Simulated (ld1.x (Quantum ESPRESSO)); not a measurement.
# S: related potentials compared

One potential is built and tested. Then a few of its settings are changed, to learn what that costs or gains.

Program: ld1.x (Quantum ESPRESSO) 7.5. Reference atom: PBE, scalar-relativistic, spherical and spin-unpolarised. All values are calculated.

1 further run of the same task is left out (set aside as unsound or not needed).

## (1) Starting point

The settings as typed:

| Quantity | Value |
| --- | --- |
| element | sulfur (S, Z = 16) |
| type | PAW |
| frozen core | [Ne] |
| valence charge | 6 |
| reference configuration | 3s2 3p4 |
| partial waves | 3s (bound): rcut 1.20, rcutus 1.50 bohr; 3s channel at 1.05 Ry: rcut 1.20, rcutus 1.50 bohr; 3p (bound): rcut 1.20, rcutus 1.35 bohr; 3p channel at 0.52 Ry: rcut 1.20, rcutus 1.35 bohr; 3d channel at 0.05 Ry: rcut 1.45, rcutus 1.50 bohr; 3d channel at 2.2 Ry: rcut 1.45, rcutus 1.50 bohr |
| local potential | all-electron potential smoothed inside 1.35 bohr (lloc = -1) |
| core correction | Bessel-smoothed model core, default radius (core density twice the valence density) |
| augmentation charge | PSQ, radius 0.90 bohr |

## (2) The first potential

S.in reads:

```
 &input
   title='S', zed=16., rel=1, dft='PBE', iswitch=3,
   config='[Ne] 3s2 3p4 3d-2',
   nld=3, rlderiv=1.65, eminld=-3.0, emaxld=5.0, deld=0.02
 /
 &inputp
   pseudotype=3, lpaw=.true., tm=.true., lloc=-1, rcloc=1.35,
   nlcc=.true., new_core_ps=.true.,
   which_augfun='PSQ', rmatch_augfun=0.90,
   file_pseudopw='S.UPF', file_wfcaegen='ae.wfc', file_wfcncgen='nc.wfc', file_beta='beta', file_chi='chi', file_wfcusgen='us.wfc'
 /
6
3S  1  0   2.00   0.00  1.20  1.50  0.0
3S  1  0   0.00   1.05  1.20  1.50  0.0
3P  2  1   4.00   0.00  1.20  1.35  0.0
3P  2  1   0.00   0.52  1.20  1.35  0.0
3D  3  2  -2.00   0.05  1.45  1.50  0.0
3D  3  2  -2.00   2.20  1.45  1.50  0.0
 &test
   configts(1)='3s2 3p4'
 /
```

Launch:

```sh
$ ld1.x < S.in > S.out
```

Output in S.out (without the banner and most projector matrices):

```text
     Program LD1 v.7.5
     --------------------------- All-electron run ----------------------------

     S
     scalar relativistic calculation

     atomic number is 16.00
     dft =PBE   lsd =0 sic =0 latt =0  beta=0.20 tr2=1.0E-14
     Exchange-correlation= PBE
                           (   1   4   3   4   0   0   0)
     mesh =1151 r(mesh) =  99.72449 a.u. xmin = -7.00 dx = 0.01250
     1 Ry =  13.60569312 eV, c = 137.03599908

     n l     nl                  e(Ry)          e(Ha)          e(eV)
     1 0     1S 1( 2.00)      -176.8331       -88.4165     -2405.9365
     2 0     2S 1( 2.00)       -15.5603        -7.7802      -211.7088
     2 1     2P 1( 6.00)       -11.5030        -5.7515      -156.5061
     3 0     3S 1( 2.00)        -1.2683        -0.6342       -17.2564
     3 1     3P 1( 4.00)        -0.5151        -0.2576        -7.0088

     final scf error:  6.2E-15 reached in  25 iterations

     Etot =    -798.093270 Ry,    -399.046635 Ha,  -10858.612115 eV

     Ekin =     801.127734 Ry,     400.563867 Ha,   10899.898095 eV
     Encl =   -1902.852675 Ry,    -951.426337 Ha,  -25889.629551 eV
     Eh   =     354.564312 Ry,     177.282156 Ha,    4824.093217 eV
     Exc  =     -50.932640 Ry,     -25.466320 Ha,    -692.973876 eV

     normalization and overlap integrals

     s(1S/1S) =  1.000000  <r> =   0.0969  <r2> =    0.0126  r(max) =   0.0633
     s(2S/2S) =  1.000000  <r> =   0.4790  <r2> =    0.2731  r(max) =   0.3877
     s(2P/2P) =  1.000000  <r> =   0.4425  <r2> =    0.2449  r(max) =   0.3254
     s(3S/3S) =  1.000000  <r> =   1.6944  <r2> =    3.3424  r(max) =   1.4048
     s(3P/3P) =  1.000000  <r> =   2.0716  <r2> =    5.1763  r(max) =   1.6119

     ------------------------ End of All-electron run ------------------------

     --------------------- Generating PAW atomic setup --------------------

      Generating local potential from pseudized AE potential:
      Matching radius rcloc =   1.3500

      Local pseudo, rcloc= 1.353 Estimated cut-off energy=    13.24 Ry

      Computing core charge for nlcc:

       r > 0.87 : true rho core
      Core charge pseudized with two Bessel functions
      Integrated core pseudo-charge :   4.95
      Wfc-us  3S rcutus= 1.495  Estimated cut-off energy=    20.25 Ry
      Wfc-us  3S rcutus= 1.495  Estimated cut-off energy=    24.94 Ry
      Wfc-us  3P rcutus= 1.353  Estimated cut-off energy=    39.67 Ry
      Wfc-us  3P rcutus= 1.353  Estimated cut-off energy=    41.19 Ry
      Wfc-us  3D rcutus= 1.495  Estimated cut-off energy=    47.51 Ry
      Wfc-us  3D rcutus= 1.495  Estimated cut-off energy=    51.56 Ry

     Required augmentation: PSQ   radius:    0.900000

     Q pseudized with Bessel functions
     Expected ecutrho=     488.9476 due to l1=  2   l2=  2

     Estimated PAW energy =  -65.992128 Ryd

     The PAW screened D coefficients
     2.00635     1.82957     0.00000     0.00000     0.00000     0.00000
     1.82957     1.67971     0.00000     0.00000     0.00000     0.00000
     0.00000     0.00000     0.43628     0.50079     0.00000     0.00000
     0.00000     0.00000     0.50079     0.57404     0.00000     0.00000
     0.00000     0.00000     0.00000     0.00000    -0.11337    -0.13346
     0.00000     0.00000     0.00000     0.00000    -0.13346    -0.13513

     The PAW descreened D coefficients (US)
     1.18972     1.01231     0.00000     0.00000     0.00000     0.00000
     1.01231     0.86757     0.00000     0.00000     0.00000     0.00000
     0.00000     0.00000     0.55080     0.60366     0.00000     0.00000
     0.00000     0.00000     0.60366     0.66113     0.00000     0.00000
     0.00000     0.00000     0.00000     0.00000    -0.01893     0.02576
     0.00000     0.00000     0.00000     0.00000     0.02576     0.11372

     ------------------- End of pseudopotential generation -------------------

     [... the all-electron block is printed once more ...]


     Computing logarithmic derivative in   1.64244
     Computing logarithmic derivative in   1.64244
     Computing the partial wave expansion
     R is outside the sphere for l=    0 j= 0.00
     R is outside the sphere for l=    0 j= 0.00
     R is outside the sphere for l=    1 j= 0.00
     R is outside the sphere for l=    1 j= 0.00
     R is outside the sphere for l=    2 j= 0.00
     R is outside the sphere for l=    2 j= 0.00

     ---------------------- Testing the pseudopotential ----------------------

     S
     scalar relativistic calculation

     atomic number is 16.00   valence charge is  6.00
     dft = SLA  PW   PBX  PBC   lsd =0 sic =0 latt =0  beta=0.20 tr2=1.0E-14
     mesh =1151 r(mesh) =  99.72449 xmin = -7.00 dx = 0.01250

     n l     nl             e AE (Ry)        e PS (Ry)    De AE-PS (Ry)
     1 0     3S   1( 2.00)       -1.26832       -1.26833        0.00001
     2 1     3P   1( 4.00)       -0.51514       -0.51514        0.00000

     eps = 2.2E-17  iter =  4

     Etot =    -798.093270 Ry,    -399.046635 Ha,  -10858.612115 eV
     Etotps =   -65.992150 Ry,     -32.996075 Ha,    -897.868935 eV

     Ekin =      26.233746 Ry,      13.116873 Ha,     356.928295 eV
     Encl =     -58.142759 Ry,     -29.071380 Ha,    -791.072541 eV
     Ehrt =      16.849500 Ry,       8.424750 Ha,     229.249124 eV
     Ecxc =     -50.932636 Ry,     -25.466318 Ha,    -692.973814 eV
     (Ecc =     -11.057575 Ry,      -5.528788 Ha,    -150.445979 eV)

     ---------------------- End of pseudopotential test ----------------------
```

It took 1.5 s on 1 thread, shared host. (Generation and the later configuration tests together.)

Partial waves on a coarse radial grid (AE all-electron, PS pseudo):

| r (bohr) | 3p AE | 3p PS |
| --- | --- | --- |
| 0.075 | -0.1099 | 0.0047 |
| 0.150 | -0.2498 | 0.0187 |
| 0.225 | -0.3219 | 0.0416 |
| 0.300 | -0.3223 | 0.0725 |
| 0.375 | -0.2694 | 0.1106 |
| 0.450 | -0.1831 | 0.1546 |
| 0.525 | -0.0794 | 0.2032 |
| 0.600 | 0.0303 | 0.2552 |
| 0.675 | 0.1385 | 0.3092 |
| 0.750 | 0.2404 | 0.3639 |
| 0.825 | 0.3333 | 0.4180 |
| 0.900 | 0.4159 | 0.4704 |
| 0.975 | 0.4878 | 0.5201 |
| 1.050 | 0.5494 | 0.5663 |
| 1.125 | 0.6007 | 0.6080 |
| 1.200 | 0.6422 | 0.6444 |
| 1.275 | 0.6747 | 0.6750 |
| 1.350 | 0.6988 | 0.6988 |
| 1.425 | 0.7156 | 0.7156 |
| 1.500 | 0.7258 | 0.7258 |
| 1.575 | 0.7303 | 0.7303 |
| 1.650 | 0.7299 | 0.7299 |
| 1.725 | 0.7252 | 0.7252 |
| 1.800 | 0.7171 | 0.7171 |
| 1.875 | 0.7060 | 0.7060 |
| 1.950 | 0.6925 | 0.6925 |

## (3) Configuration tests

S.test.in reads:

```
 &input
   title='S', zed=16., rel=1, dft='PBE', iswitch=2,
   config='[Ne] 3s2 3p4 3d-2'
 /
 &test
   file_pseudo='S.UPF', nconf=8,
   configts(1)='3s2 3p4',
   configts(2)='3s2 3p3',
   configts(3)='3s2 3p2',
   configts(4)='3s2 3p1',
   configts(5)='3s1 3p4',
   configts(6)='3s2 3p3.5',
   configts(7)='3s2 3p0',
   configts(8)='3s1 3p5'
 /
```

Launch:

```sh
$ ld1.x < S.test.in > S.test.out
```

S.test.out, the pseudopotential blocks:

```text
     ---------------------- Testing the pseudopotential ----------------------

     S
     scalar relativistic calculation

     atomic number is 16.00   valence charge is  6.00
     dft =SLA  PW   PBX  PBC   lsd =0 sic =0 latt =0  beta=0.20 tr2=1.0E-14
     mesh =1151 r(mesh) =  99.72449 xmin = -7.00 dx = 0.01250

     n l     nl             e AE (Ry)        e PS (Ry)    De AE-PS (Ry)
     1 0     3S   1( 2.00)       -1.26832       -1.26833        0.00001
     2 1     3P   1( 4.00)       -0.51514       -0.51514        0.00000

     eps = 2.2E-17  iter =  4

     Etot =    -798.093271 Ry,    -399.046635 Ha,  -10858.612127 eV
     Etotps =   -65.992150 Ry,     -32.996075 Ha,    -897.868935 eV

     Ekin =      26.233746 Ry,      13.116873 Ha,     356.928295 eV
     Encl =     -58.142759 Ry,     -29.071380 Ha,    -791.072541 eV
     Ehrt =      16.849500 Ry,       8.424750 Ha,     229.249124 eV
     Ecxc =     -50.932636 Ry,     -25.466318 Ha,    -692.973814 eV
     (Ecc =     -11.057575 Ry,      -5.528788 Ha,    -150.445979 eV)

     ---------------------- End of pseudopotential test ----------------------

     ---------------------- Testing the pseudopotential ----------------------

     S
     scalar relativistic calculation

     atomic number is 16.00   valence charge is  6.00
     dft =SLA  PW   PBX  PBC   lsd =0 sic =0 latt =0  beta=0.20 tr2=1.0E-14
     mesh =1151 r(mesh) =  99.72449 xmin = -7.00 dx = 0.01250

     n l     nl             e AE (Ry)        e PS (Ry)    De AE-PS (Ry)
     1 0     3S   1( 2.00)       -2.03078       -2.03095        0.00018
     2 1     3P   1( 3.00)       -1.23448       -1.23461        0.00013

     eps = 6.8E-15  iter =  7

     Etot =    -797.228269 Ry,    -398.614134 Ha,  -10846.843171 eV
     Etotps =   -65.127041 Ry,     -32.563520 Ha,    -886.098532 eV
     dEtot_ae =       0.865002 Ry
     dEtot_ps =       0.865109 Ry,   Delta E=      -0.000106 Ry

     Ekin =      25.224892 Ry,      12.612446 Ha,     343.202142 eV
     Encl =     -52.698623 Ry,     -26.349312 Ha,    -717.001296 eV
     Ehrt =      12.629525 Ry,       6.314762 Ha,     171.833438 eV
     Ecxc =     -50.282834 Ry,     -25.141417 Ha,    -684.132815 eV
     (Ecc =     -11.057575 Ry,      -5.528788 Ha,    -150.445979 eV)

     ---------------------- End of pseudopotential test ----------------------

     ---------------------- Testing the pseudopotential ----------------------

     S
     scalar relativistic calculation

     atomic number is 16.00   valence charge is  6.00
     dft =SLA  PW   PBX  PBC   lsd =0 sic =0 latt =0  beta=0.20 tr2=1.0E-14
     mesh =1151 r(mesh) =  99.72449 xmin = -7.00 dx = 0.01250

     n l     nl             e AE (Ry)        e PS (Ry)    De AE-PS (Ry)
     1 0     3S   1( 2.00)       -2.89551       -2.89643        0.00092
     2 1     3P   1( 2.00)       -2.05644       -2.05724        0.00080

     eps = 9.8E-15  iter = 11

     Etot =    -795.590456 Ry,    -397.795228 Ha,  -10824.559602 eV
     Etotps =   -63.488721 Ry,     -31.744361 Ha,    -863.808057 eV
     dEtot_ae =       2.502814 Ry
     dEtot_ps =       2.503428 Ry,   Delta E=      -0.000614 Ry

     Ekin =      23.220187 Ry,      11.610094 Ha,     315.926742 eV
     Encl =     -45.841773 Ry,     -22.920887 Ha,    -623.709100 eV
     Ehrt =       8.639528 Ry,       4.319764 Ha,     117.546768 eV
     Ecxc =     -49.506663 Ry,     -24.753332 Ha,    -673.572467 eV
     (Ecc =     -11.057575 Ry,      -5.528788 Ha,    -150.445979 eV)

     ---------------------- End of pseudopotential test ----------------------

     ---------------------- Testing the pseudopotential ----------------------

     S
     scalar relativistic calculation

     atomic number is 16.00   valence charge is  6.00
     dft =SLA  PW   PBX  PBC   lsd =0 sic =0 latt =0  beta=0.20 tr2=1.0E-14
     mesh =1151 r(mesh) =  99.72449 xmin = -7.00 dx = 0.01250

     n l     nl             e AE (Ry)        e PS (Ry)    De AE-PS (Ry)
     1 0     3S   1( 2.00)       -3.83970       -3.84260        0.00289
     2 1     3P   1( 1.00)       -2.96012       -2.96281        0.00269

     eps = 4.2E-15  iter = 11

     Etot =    -793.088429 Ry,    -396.544214 Ha,  -10790.517782 eV
     Etotps =   -60.984933 Ry,     -30.492466 Ha,    -829.742278 eV
     dEtot_ae =       5.004842 Ry
     dEtot_ps =       5.007217 Ry,   Delta E=      -0.002375 Ry

     Ekin =      20.067460 Ry,      10.033730 Ha,     273.031702 eV
     Encl =     -37.589543 Ry,     -18.794772 Ha,    -511.431790 eV
     Ehrt =       5.175049 Ry,       2.587524 Ha,      70.410123 eV
     Ecxc =     -48.637898 Ry,     -24.318949 Ha,    -661.752313 eV
     (Ecc =     -11.057575 Ry,      -5.528788 Ha,    -150.445979 eV)

     ---------------------- End of pseudopotential test ----------------------

     ---------------------- Testing the pseudopotential ----------------------

     S
     scalar relativistic calculation

     atomic number is 16.00   valence charge is  6.00
     dft =SLA  PW   PBX  PBC   lsd =0 sic =0 latt =0  beta=0.20 tr2=1.0E-14
     mesh =1151 r(mesh) =  99.72449 xmin = -7.00 dx = 0.01250

     n l     nl             e AE (Ry)        e PS (Ry)    De AE-PS (Ry)
     1 0     3S   1( 1.00)       -2.07941       -2.07969        0.00028
     2 1     3P   1( 4.00)       -1.27665       -1.27684        0.00019

     eps = 1.3E-15  iter =  6

     Etot =    -796.428698 Ry,    -398.214349 Ha,  -10835.964466 eV
     Etotps =   -64.327389 Ry,     -32.163694 Ha,    -875.218710 eV
     dEtot_ae =       1.664572 Ry
     dEtot_ps =       1.664761 Ry,   Delta E=      -0.000188 Ry

     Ekin =      24.353657 Ry,      12.176829 Ha,     331.348384 eV
     Encl =     -50.896425 Ry,     -25.448212 Ha,    -692.481134 eV
     Ehrt =      12.392105 Ry,       6.196053 Ha,     168.603184 eV
     Ecxc =     -50.176727 Ry,     -25.088363 Ha,    -682.689145 eV
     (Ecc =     -11.057575 Ry,      -5.528788 Ha,    -150.445979 eV)

     ---------------------- End of pseudopotential test ----------------------

     ---------------------- Testing the pseudopotential ----------------------

     S
     scalar relativistic calculation

     atomic number is 16.00   valence charge is  6.00
     dft =SLA  PW   PBX  PBC   lsd =0 sic =0 latt =0  beta=0.20 tr2=1.0E-14
     mesh =1151 r(mesh) =  99.72449 xmin = -7.00 dx = 0.01250

     n l     nl             e AE (Ry)        e PS (Ry)    De AE-PS (Ry)
     1 0     3S   1( 2.00)       -1.63479       -1.63484        0.00005
     2 1     3P   1( 3.50)       -0.86020       -0.86023        0.00003

     eps = 4.2E-15  iter =  6

     Etot =    -797.750778 Ry,    -398.875389 Ha,  -10853.952278 eV
     Etotps =   -65.649625 Ry,     -32.824812 Ha,    -893.208649 eV
     dEtot_ae =       0.342493 Ry
     dEtot_ps =       0.342525 Ry,   Delta E=      -0.000032 Ry

     Ekin =      25.843345 Ry,      12.921673 Ha,     351.616627 eV
     Encl =     -55.601323 Ry,     -27.800661 Ha,    -756.494532 eV
     Ehrt =      14.734514 Ry,       7.367257 Ha,     200.473278 eV
     Ecxc =     -50.626162 Ry,     -25.313081 Ha,    -688.804022 eV
     (Ecc =     -11.057575 Ry,      -5.528788 Ha,    -150.445979 eV)

     ---------------------- End of pseudopotential test ----------------------

     ---------------------- Testing the pseudopotential ----------------------

     S
     scalar relativistic calculation

     atomic number is 16.00   valence charge is  6.00
     dft =SLA  PW   PBX  PBC   lsd =0 sic =0 latt =0  beta=0.20 tr2=1.0E-14
     mesh =1151 r(mesh) =  99.72449 xmin = -7.00 dx = 0.01250

     n l     nl             e AE (Ry)        e PS (Ry)    De AE-PS (Ry)
     1 0     3S   1( 2.00)       -4.84547       -4.85259        0.00712  !
     2 1     3P   1( 0.00)       -3.92855       -3.93540        0.00685  !

     eps = 1.1E-15  iter =  7

     Etot =    -789.648916 Ry,    -394.824458 Ha,  -10743.720824 eV
     Etotps =   -57.540699 Ry,     -28.770349 Ha,    -782.881087 eV
     dEtot_ae =       8.444355 Ry
     dEtot_ps =       8.451451 Ry,   Delta E=      -0.007096 Ry

     Ekin =      15.629487 Ry,       7.814744 Ha,     212.650008 eV
     Encl =     -27.921381 Ry,     -13.960690 Ha,    -379.889738 eV
     Ehrt =       2.458133 Ry,       1.229067 Ha,      33.444607 eV
     Ecxc =     -47.706938 Ry,     -23.853469 Ha,    -649.085964 eV
     (Ecc =     -11.057575 Ry,      -5.528788 Ha,    -150.445979 eV)

     ---------------------- End of pseudopotential test ----------------------

     ---------------------- Testing the pseudopotential ----------------------

     S
     scalar relativistic calculation

     atomic number is 16.00   valence charge is  6.00
     dft =SLA  PW   PBX  PBC   lsd =0 sic =0 latt =0  beta=0.20 tr2=1.0E-14
     mesh =1151 r(mesh) =  99.72449 xmin = -7.00 dx = 0.01250

     n l     nl             e AE (Ry)        e PS (Ry)    De AE-PS (Ry)
     1 0     3S   1( 1.00)       -1.31802       -1.31809        0.00007
     2 1     3P   1( 5.00)       -0.55568       -0.55570        0.00002

     eps = 3.5E-16  iter =  6

     Etot =    -797.335435 Ry,    -398.667718 Ha,  -10848.301246 eV
     Etotps =   -65.234270 Ry,     -32.617135 Ha,    -887.557463 eV
     dEtot_ae =       0.757836 Ry
     dEtot_ps =       0.757879 Ry,   Delta E=      -0.000043 Ry

     Ekin =      25.401922 Ry,      12.700961 Ha,     345.610750 eV
     Encl =     -56.384511 Ry,     -28.192255 Ha,    -767.150350 eV
     Ehrt =      16.575694 Ry,       8.287847 Ha,     225.523805 eV
     Ecxc =     -50.827375 Ry,     -25.413688 Ha,    -691.541667 eV
     (Ecc =     -11.057575 Ry,      -5.528788 Ha,    -150.445979 eV)

     ---------------------- End of pseudopotential test ----------------------
```

Excitation and ionisation energies from 3s2 3p4, with the error of the potential.

| valence configuration | charge | ΔE all-electron (eV) | error AE − PS (meV) |
| --- | --- | --- | --- |
| 3s2 3p3 | +1 | 11.769 | -1.4 |
| 3s2 3p2 | +2 | 34.053 | -8.4 |
| 3s2 3p1 | +3 | 68.094 | -32 |
| 3s1 3p4 | +1 | 22.648 | -2.6 |
| 3s2 3p3.5 | +0.5 | 4.660 | -0.4 |
| 3s2 3p0 | +4 | 114.891 | -97 |
| 3s1 3p5 | 0 | 10.311 | -0.6 |

## (4) Logarithmic derivatives

Taken from the files of the generation run. The phase is arctan(r·u′/u) with u = r·R, unwrapped, with energies in Ry. A pole is an energy at which the radial function vanishes at the test radius. The pseudo phase is shifted by a multiple of π to meet the all-electron one at the reference energy. Levels narrower than the energy grid can be missing from the poles. The last column is the largest difference on the grid between −1 and +1 Ry.

| channel | radius (bohr) | reference (Ry) | poles AE | poles PS | window around the reference with phases within 0.05 rad (Ry) | largest difference near zero (rad) |
| --- | --- | --- | --- | --- | --- | --- |
| s | 1.64 | -1.27 | 2.83 | 2.82 | the whole range | 0.000 |
| p | 1.64 | -0.52 | 3.99 | 3.95 | the whole range | 0.000 |
| d | 1.64 | 0.05 | 4.68 | 4.68 | the whole range | 0.000 |

Phases (rad) along the scan:

| E (Ry) | d AE | d PS | p AE | p PS |
| --- | --- | --- | --- | --- |
| -3.00 | 1.230 | 1.230 | 1.090 | 1.090 |
| -2.52 | 1.202 | 1.202 | 1.018 | 1.018 |
| -2.04 | 1.168 | 1.168 | 0.912 | 0.912 |
| -1.56 | 1.123 | 1.123 | 0.748 | 0.747 |
| -1.08 | 1.062 | 1.062 | 0.476 | 0.475 |
| -0.60 | 0.975 | 0.975 | 0.042 | 0.042 |
| -0.12 | 0.841 | 0.841 | -0.473 | -0.473 |
| 0.36 | 0.617 | 0.618 | -0.867 | -0.867 |
| 0.84 | 0.229 | 0.229 | -1.109 | -1.109 |
| 1.32 | -0.328 | -0.327 | -1.258 | -1.258 |
| 1.80 | -0.812 | -0.812 | -1.356 | -1.356 |
| 2.28 | -1.107 | -1.107 | -1.425 | -1.426 |
| 2.76 | -1.279 | -1.279 | -1.478 | -1.478 |
| 3.24 | -1.389 | -1.389 | -1.519 | -1.520 |
| 3.72 | -1.466 | -1.466 | -1.554 | -1.556 |
| 4.20 | -1.524 | -1.524 | -1.584 | -1.587 |
| 4.68 | -1.571 | -1.570 | -1.611 | -1.615 |

(Continued in part 2 of 2.)
